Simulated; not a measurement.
# MgBeS3: what a guessed cell relaxes into, part 3 of 3

Aim: relax a trial structure of MgBeS3 and see where it ends.

DFT PBE, scalar-relativistic, plane waves, PAW. Earlier steps stand in the parts before.

### Step 4. Final relaxation

The end of the coarse run is made exact in the group found at a tolerance of 0.06 Å and reduced to its primitive cell.

Input file input.yaml:

```yaml
crystal:
  lattice:
    - [4.7441979678, 0.0, 0.0]
    - [0.0, 4.7441979678, 0.0]
    - [0.0, 0.0, 4.7441979678]
  atoms:
    - { symbol: Mg, position: [0.0, 0.0, 0.0] }
    - { symbol: Be, position: [0.5, 0.5, 0.5] }
    - { symbol: S, position: [0.0, 0.0, 0.5] }
    - { symbol: S, position: [0.5, 0.0, 0.0] }
    - { symbol: S, position: [0.0, 0.5, 0.0] }
basis:
  ecutwfc: 420
kpoints:
  mp_grid: { grid: [8, 8, 8] }
hamiltonian:
  xc: pbe
scf:
  occupations: { method: gaussian, width: 0.1 }
output:
  forces: true
  stress: true
  eigenvalues: true
relax:
  adjacent_minimum: "off"
  f_tol: 0.01
  max_steps: 80
  cell: { stress_tol: 0.05 }
```

Started as:

```console
dft run input.yaml --threads 1 --pin off --max-ram 2560MiB --backend cpu --events-out ev --progress --plain --runs-dir out
```

Standard output (excerpt; [...] marks lines left out):

```text
Warning: RAYON_NUM_THREADS=1 ignored (pool sized by the plan → 1); use --threads N
[...]
Pseudopotentials: kind: paw
Pseudopotential: Mg, paw, valence charge 10, recommended cutoff 420 eV (normal), Mg.paw
Pseudopotential: Be, paw, valence charge 2, recommended cutoff 420 eV (normal), Be.paw
Pseudopotential: S, paw, valence charge 6, recommended cutoff 420 eV (normal), S.paw
Functional definition: PBE
[...]
Crystal: 5 atoms, lattice volume = 106.780 Å³
[...]
  F+E_penalty+E_count = -4719.29813019 eV   max|allowed force component| = 3.146e-30 eV/Å   (the final SCF, on the basis selected at the relaxed cell)
  cell:  # Å, volume = 106.7796 Å³
    - [4.7441979678, 0.0, 0.0]
    - [0.0, 4.7441979678, 0.0]
    - [0.0, 0.0, 4.7441979678]
  atoms:
    - { symbol: Mg, position: [0.0, 0.0, 0.0] }
    - { symbol: Be, position: [0.5, 0.5, 0.5] }
    - { symbol: S, position: [0.0, 0.0, 0.5] }
    - { symbol: S, position: [0.5, 0.0, 0.0] }
    - { symbol: S, position: [0.0, 0.5, 0.0] }
```

Wall time 7.5 s (1 thread of Arm Neoverse V2, shared host); peak memory 0.37 GiB.

Step by step:

| step | E - E(step 1) (eV/cell) | largest force component (eV/Å) | pressure (GPa) | volume (Å³) |
| --- | --- | --- | --- | --- |
| 1 | 0.0000 | 0.0000 | -0.01 | 106.78 |
| 2 | 0.0000 | 0.0000 | -0.01 | 106.78 |

Step 1 is the start. Step 2 repeats the geometry before it on a plane-wave basis chosen anew for that cell, so its energy need not be comparable with the rows above.

|  | before | after | change |
| --- | --- | --- | --- |
| a (Å) | 4.744 | 4.744 | 0.0 % |
| b (Å) | 4.744 | 4.744 | 0.0 % |
| c (Å) | 4.744 | 4.744 | 0.0 % |
| volume (Å³/atom) | 21.36 | 21.36 | 0.0 % |
| shortest distance (Å) | 2.372 | 2.372 | 0.0 % |
| space group (0.01 Å) | Pm-3m | Pm-3m | same |

The run keeps the 48 symmetry operations of the start, so it could not have lowered the symmetry.

### Step 5. Changing settings: dispersion d3bjatm, n_extra_bands 16

input.yaml, as its differences from that of step 4:

```diff
@@ -17,12 +17,9 @@
   xc: pbe
+  dispersion: d3bjatm
 scf:
   occupations: { method: gaussian, width: 0.1 }
+  n_extra_bands: 16
 output:
   forces: true
+  eigenvalues: true
   stress: true
-  eigenvalues: true
-relax:
-  adjacent_minimum: "off"
-  f_tol: 0.01
-  max_steps: 80
-  cell: { stress_tol: 0.05 }
```

Started as:

```console
dft run input.yaml --threads 1 --pin off --max-ram 2560MiB --backend cpu --events-out ev --progress --plain --runs-dir out
```

Standard output (excerpt; [...] marks lines left out):

```text
Warning: RAYON_NUM_THREADS=1 ignored (pool sized by the plan → 1); use --threads N
scf.n_extra_bands = 16 over 15 filled bands (N_el = 30.0): the run solves 31 bands
[...]
[... 5 set-up lines as earlier in the session ...]
[...]
Crystal: 5 atoms, lattice volume = 106.780 Å³
[...]
WARN: dispersion: an atom stands within reach of a switch of its C6 between two reference coordination numbers of its element: through that C6 alone, e_disp changes by 0.025 eV or more while the distances to its neighbours run over a stretch of 0.05 Å that contains this geometry (sites [...]
Entropy (-TS):   -0.031602 eV (-6.320 meV/atom)
Fermi energy:    3.727098 eV
[...]
--- Forces (eV/Å), atoms counted from 1 ---
  atom   1  Mg    -0.00000000    -0.00000000     0.00000000
  atom   2  Be     0.00000000     0.00000000     0.00000000
  atom   3  S      0.00000000     0.00000000     0.00000000
  atom   4  S      0.00000000    -0.00000000     0.00000000
  atom   5  S      0.00000000     0.00000000    -0.00000000
[...]
--- Stress (GPa, compression-positive) ---
       -1.309167       0.000000       0.000000
        0.000000      -1.309167       0.000000
        0.000000       0.000000      -1.309167
  P = ⅓ Tr σ = -1.3092 GPa (-13.092 kbar)
--- Band table (eV; the first three rows and the last of 35) ---
[...]
```

It took 4 s on 1 thread of Arm Neoverse V2, shared host; peak memory 0.37 GiB.

| run | ending | energy change | pressure (GPa) | gap (eV) | force (eV/Å) | cycles | time |
| --- | --- | --- | --- | --- | --- | --- | --- |
| step 4 | converged | 0 | 0.0 | 0.00 | 0.00 | - | 7.5 s |
| variant | converged | -297.5 meV/atom (offset of the dispersion model) | -1.3 | 0.00 | 0.00 | 7 | 4 s |

Changing the dispersion term and band count moves the energy by -297.5 meV/atom, and the pressure goes from 0.0 to -1.3 GPa. The dispersion term adds attraction between atoms and pulls the pressure down.

### Step 6. Outcome

This closing draws on all 3 parts. Changes of volume or cell count from the first structure of part 1.

```
                              quantity                                                                      value
symmetry at the end (tolerance 0.05 Å)                                                space group Pm-3m (No. 221)
                     conventional cell  a = 4.744 Å, b = 4.744 Å, c = 4.744 Å, α = 90.00°, β = 90.00°, γ = 90.00°
                                volume                                                              21.36 Å³/atom
              energy over the elements                                                              +0.69 eV/atom
                       gap on the mesh                                                               none (metal)
```

In words: The space group Pm-3m (No. 221) is kept, and the volume per atom grows by 38.5 % from the first guess. With a positive formation energy it can't be a ground state. No finished test with a distortion of lower symmetry is shown, so the end may be a saddle point. The final runs have no spin polarisation, so no magnetic state was tried and one may lie lower.
